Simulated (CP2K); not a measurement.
**PM3 run of C2H8B2FN (SMILES BCN(C)BF)**

What is the energy difference between two shapes of C2H8B2FN at PM3? 

The calculation is run with CP2K 2026.2.

2 further runs of the same task are left out: 1 that didn't finish, 1 set aside as unsound or not needed.

### 1 The structure to begin with

C2H8B2FN: 14 atoms, total charge 0, spin state singlet. SMILES: `BCN(C)BF`. The shape comes from a force field and isn't a relaxed structure. This is one conformer, not always the lowest.

Bond lengths: B1–C2 1.568 Å, C2–N3 1.450 Å, N3–C4 1.512 Å, N3–B5 1.556 Å, B5–F6 1.470 Å, B1–H7 1.226 Å, B1–H8 1.121 Å, C2–H9 1.076 Å, C2–H10 1.117 Å, C4–H11 1.045 Å, C4–H12 1.150 Å, C4–H13 1.040 Å, B5–H14 1.142 Å. Some angles: B1–C2–N3 108.7°, C2–N3–C4 113.1°, C2–N3–B5 109.8°, C4–N3–B5 103.7°, N3–B5–F6 119.3°, B1–C2–H9 110.4°, B1–C2–H10 108.1°, N3–C2–H9 111.2°, N3–C2–H10 109.8°, C2–B1–H7 116.6°.

### 2 Energy and gradient at PM3

File qs.inp:

```
&GLOBAL
 PROJECT_NAME qs
 RUN_TYPE ENERGY_FORCE
 PRINT_LEVEL MEDIUM
&END GLOBAL
&FORCE_EVAL
 METHOD QUICKSTEP
 &DFT
  CHARGE 0
  MULTIPLICITY 1
  # Quickstep
  &QS
   METHOD PM3
   EPS_DEFAULT 1.0E-10
   &SE
    &COULOMB
     CUTOFF [angstrom] 50
     RC_RANGE [angstrom] 0
    &END COULOMB
    &EXCHANGE
     CUTOFF [angstrom] 50
     RC_RANGE [angstrom] 0
    &END EXCHANGE
   &END SE
  &END QS
  # isolated system
  &POISSON
   PERIODIC NONE
   POISSON_SOLVER ANALYTIC
  &END POISSON
  &SCF
   SCF_GUESS ATOMIC
   EPS_SCF 1.0E-07
   MAX_SCF 30
   &OT ON
    MINIMIZER DIIS
    PRECONDITIONER FULL_ALL
   &END OT
   &OUTER_SCF
    EPS_SCF 1.0E-07
    MAX_SCF 5
   &END OUTER_SCF
  &END SCF
  # extra output
  &PRINT
   &MOMENTS
    PERIODIC F
    REFERENCE COM
    MAX_MOMENT 1
   &END MOMENTS
   &MO_CUBES
    NLUMO 3
    NHOMO -1
    WRITE_CUBE F
   &END MO_CUBES
   &HIRSHFELD OFF
   &END HIRSHFELD
  &END PRINT
 &END DFT
 &SUBSYS
  &CELL
   ABC [angstrom] 21.1 19.9 19.5
   PERIODIC NONE
  &END CELL
  &COORD
   B     -1.995900    -0.234700    -0.601600
   C     -0.604900     0.486400    -0.660500
   N      0.149800     0.138200     0.527700
   C      0.867000    -1.187200     0.406800
   B      1.301000     1.163300     0.740800
   F      1.326700     1.970500     1.969400
   H     -2.988400     0.485800    -0.596700
   H     -2.117900    -1.347900    -0.652800
   H     -0.074300     0.206200    -1.553600
   H     -0.785100     1.588300    -0.684500
   H      1.462800    -1.255200    -0.449300
   H      0.025600    -1.965500     0.319200
   H      1.317000    -1.427200     1.313600
   H      2.103600     1.349800    -0.049500
  &END COORD
  &TOPOLOGY
   &CENTER_COORDINATES
   &END CENTER_COORDINATES
  &END TOPOLOGY
 &END SUBSYS
 &PRINT
  &FORCES ON
  &END FORCES
 &END PRINT
&END FORCE_EVAL
```

On the command line:

```sh
$ OMP_NUM_THREADS=1 cp2k.psmp -i qs.inp > qs.out 2>&1
```

The program printed, cut to the lines that bear on the results:

```text
CP2K| version string:                                       CP2K version 2026.2
[...]
 GLOBAL| Method name                                                        CP2K
[...]
 GLOBAL| Run type                                                   ENERGY_FORCE
[...]
                             - Atoms:                                         14
[...]
                             - Spherical basis functions:                     32
[...]
 Number of electrons:                                                         34
[...]
     1 OT DIIS     0.15E+00    0.0     0.39066670       -32.2514662434 -3.23E+01
[...]
    18 OT DIIS     0.15E+00    0.0     0.00000009       -39.6743623586 -1.26E-11
  *** SCF run converged in    18 steps ***
  Core-core repulsion energy [eV]:                           2663.39801252693951
  Core Hamiltonian energy [eV]:                             -1726.53613344248788
  Two-electron integral energy [eV]:                        -4032.91236497549789
  Electronic energy [eV]:                                   -3742.99231593023660
  Total energy [eV]:                                        -1079.59430340329732
  Atomic reference energy [eV]:                              1076.78115412636612
  Heat of formation [kcal/mol]:                               -64.87276859880214
[...]
 SE_DIPOLE| Moment [Debye]         -0.67294032       1.22060858       2.30237979
 SE_DIPOLE| Derivative [a.u.]       0.00000000       0.00000000       0.00000000
 *** WARNING in qs_scf_post_se.F:140 :: Printing of MO cube files not ***
 *** implemented for Semi-Empirical method.                           ***
 ENERGY| Total FORCE_EVAL ( QS ) energy [hartree]            -39.674362358575799
 FORCES| Atomic forces [hartree/bohr]
 FORCES|   Atom     x               y               z               |f|
 FORCES|      1 -1.09680216E-02  5.13970459E-02  1.70893052E-04   5.25545720E-02
 FORCES|      2 -1.41376237E-02  1.51244158E-02  3.32157372E-03   2.09679090E-02
 FORCES|      3  3.69874025E-02 -5.59154420E-03  1.86379908E-02   4.17936360E-02
 FORCES|      4 -8.41976816E-02  3.28903827E-03 -1.32361297E-03   8.42722927E-02
 FORCES|      5 -2.87409000E-02  3.55301217E-02  8.15542375E-02   9.34854135E-02
 FORCES|      6 -6.75708171E-03 -4.84951198E-02 -6.55101767E-02   8.17864172E-02
 FORCES|      7  1.11129287E-02 -1.26740816E-02  5.31098105E-05   1.68562258E-02
 FORCES|      8 -5.02269136E-03 -3.98803436E-02 -9.30734455E-04   4.02061624E-02
 FORCES|      9  5.68958842E-03 -2.47919706E-03 -1.81903731E-02   1.92199768E-02
 FORCES|     10  3.55287721E-03 -7.36945335E-03  7.18076089E-04   8.21263736E-03
 FORCES|     11  2.58110148E-02 -3.02854547E-03 -2.63795360E-02   3.70305346E-02
 FORCES|     12  1.72988278E-02  1.34723754E-02 -2.93711462E-03   2.21219571E-02
 FORCES|     13  2.61134290E-02 -3.63088184E-03  3.32010060E-02   4.23957695E-02
[...]
```

Run time: 0.52 s. Hardware: 1 thread of Arm Neoverse V2, shared host.

### 3 The distorted shape

File molecule.inp:

```
&FORCE_EVAL
 METHOD Quickstep
 &DFT
  CHARGE 0
  MULTIPLICITY 1
  &QS
   METHOD PM3
   EPS_DEFAULT 1.0E-10
   &SE
    &COULOMB
     CUTOFF [angstrom] 50
     RC_RANGE [angstrom] 0
    &END COULOMB
    &EXCHANGE
     CUTOFF [angstrom] 50
     RC_RANGE [angstrom] 0
    &END EXCHANGE
   &END SE
  &END QS
  &POISSON
   PERIODIC NONE
   POISSON_SOLVER ANALYTIC
  &END POISSON
  &SCF
   SCF_GUESS ATOMIC
   EPS_SCF 1.0E-07
   MAX_SCF 30
   &OT ON
    MINIMIZER DIIS
    PRECONDITIONER FULL_ALL
   &END OT
   &OUTER_SCF
    EPS_SCF 1.0E-07
    MAX_SCF 5
   &END OUTER_SCF
  &END SCF
  &PRINT
   &MOMENTS
    PERIODIC F
    REFERENCE COM
    MAX_MOMENT 1
   &END MOMENTS
   &MO_CUBES
    NLUMO 3
    NHOMO -1
    WRITE_CUBE F
   &END MO_CUBES
   &HIRSHFELD OFF
   &END HIRSHFELD
  &END PRINT
 &END DFT
 &SUBSYS
  &CELL
   ABC [angstrom] 21.1 19.8 19.6
   PERIODIC NONE
  &END CELL
  &COORD
   B     -1.920093    -0.172649    -0.637042
   C     -0.657762     0.443049    -0.676972
   N      0.041405     0.212944     0.501797
   C      0.929006    -1.151175     0.416927
   B      1.255005     1.031384     0.691296
   F      1.306209     1.858295     1.984627
   H     -2.995628     0.543422    -0.556327
   H     -2.214405    -1.377202    -0.685113
   H     -0.109894     0.097789    -1.604690
   H     -0.863892     1.774756    -0.634087
   H      1.509321    -1.240653    -0.435432
   H      0.024788    -1.934800     0.366858
   H      1.371569    -1.505860     1.397527
   H      2.119251     1.350105     0.017180
  &END COORD
  &TOPOLOGY
   &CENTER_COORDINATES
   &END CENTER_COORDINATES
  &END TOPOLOGY
 &END SUBSYS
 &PRINT
  &FORCES ON
  &END FORCES
 &END PRINT
&END FORCE_EVAL

&GLOBAL
 PROJECT molecule
 RUN_TYPE ENERGY_FORCE
 PRINT_LEVEL MEDIUM
&END GLOBAL
```

On the command line:

```sh
$ OMP_NUM_THREADS=1 cp2k.psmp -i molecule.inp > molecule.out 2>&1
```

The program printed, cut to the lines that bear on the results:

```text
CP2K| version string:                                       CP2K version 2026.2
[...]
 GLOBAL| Method name                                                        CP2K
[...]
 GLOBAL| Run type                                                   ENERGY_FORCE
[...]
                             - Atoms:                                         14
[...]
                             - Spherical basis functions:                     32
[...]
 Number of electrons:                                                         34
[...]
     1 OT DIIS     0.15E+00    0.0     0.37598887       -32.2984527815 -3.23E+01
[...]
    15 OT DIIS     0.15E+00    0.0     0.00000008       -39.5942297600 -2.23E-12
  *** SCF run converged in    15 steps ***
  Core-core repulsion energy [eV]:                           2664.11968578589040
  Core Hamiltonian energy [eV]:                             -1727.22364816576146
  Two-electron integral energy [eV]:                        -4028.61964424996495
  Electronic energy [eV]:                                   -3741.53347029074439
  Total energy [eV]:                                        -1077.41378450485377
  Atomic reference energy [eV]:                              1076.78115412636612
  Heat of formation [kcal/mol]:                               -14.58880425889745
[...]
 SE_DIPOLE| Moment [Debye]         -0.80899272       1.87151385       2.79255308
 SE_DIPOLE| Derivative [a.u.]       0.00000000       0.00000000       0.00000000
 *** WARNING in qs_scf_post_se.F:140 :: Printing of MO cube files not ***
 *** implemented for Semi-Empirical method.                           ***
 ENERGY| Total FORCE_EVAL ( QS ) energy [hartree]            -39.594229760031034
[...]
```

Wall time 0.52 s (1 thread of Arm Neoverse V2, shared host).

### 4 Summary of results

Level: PM3.

| quantity | value |
| --- | --- |
| first shape: total energy | -39.67436 Eh |
| first shape: dipole moment | 2.69 D |
| first shape: heat of formation at this unrelaxed shape | -64.9 kcal/mol |
| first shape: largest force on an atom | 4.807 eV/Å |
| distorted shape: total energy | -39.59423 Eh |
| distorted shape: dipole moment | 3.46 D |
| distorted shape: heat of formation at this unrelaxed shape | -14.6 kcal/mol |
| distorted shape: largest force on an atom | 7.575 eV/Å |
| energy change with the atoms displaced | 2.181 eV |

With the atoms displaced the energy rises by 2.18 eV (210 kJ/mol). The first shape isn't relaxed at this level, so the change isn't measured from a minimum. The largest force (first shape) is 4.81 eV/Å: the shape isn't a stationary point for this species at this level.
